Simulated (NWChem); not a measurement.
**Atomisation of 2,3,3,3-tetrafluoropropene (C₃H₂F₄)**

SMILES: C=C(F)C(F)(F)F
```xyz
9

C      1.8978    -0.5460    -0.4274
C      0.9009     0.1296     0.1247
F      1.0835     1.1314     0.9745
C     -0.5657    -0.1221    -0.1132
F     -1.1819    -0.4358     1.0257
F     -1.1578     0.9663    -0.6032
F     -0.7456    -1.1196    -0.9741
H      1.6861    -1.3598    -1.1192
H      2.9318    -0.2901    -0.1919
```
Charge 0, spin multiplicity 1.

Program: NWChem. The geometry was optimised at PBE0/def2-SVP, a minimum by its harmonic frequencies.

Basis set: def2-SVP. The atomisation energy is electronic alone: no zero-point, thermal, spin-orbit or counterpoise terms. No value is extrapolated to the basis-set limit. Free atoms are single determinants with multiplicities C 3, F 2, H 2. Correlated methods freeze the same cores in atoms and molecule, 7 orbitals in all.

Costs are rough ratios of processor time within this set of runs, SCF included, with HF as 1. Costs are the molecule's.

B3LYP has NWChem's definition, with VWN1-RPA local correlation. No SCF solution was tested for a lower state. Open-shell Hartree-Fock references start from PBE0 orbitals; any time given for them includes that run.

```tsv
method	atomisation energy (kcal/mol)	relative cost
HF	642.3	1
BLYP	934.0	under 3
PBE	___	under 3
PBE0	934.9	under 3
LDA (SVWN5)	___	under 3
TPSS	931.1	under 3
BP86	965.5	under 3
B3LYP	921.0	under 3
MP2	901.8	under 3
```

Question: What belongs in the gaps?

Answer: 
- PBE, atomisation energy (kcal/mol): 974.9
- LDA (SVWN5), atomisation energy (kcal/mol): 1127.3
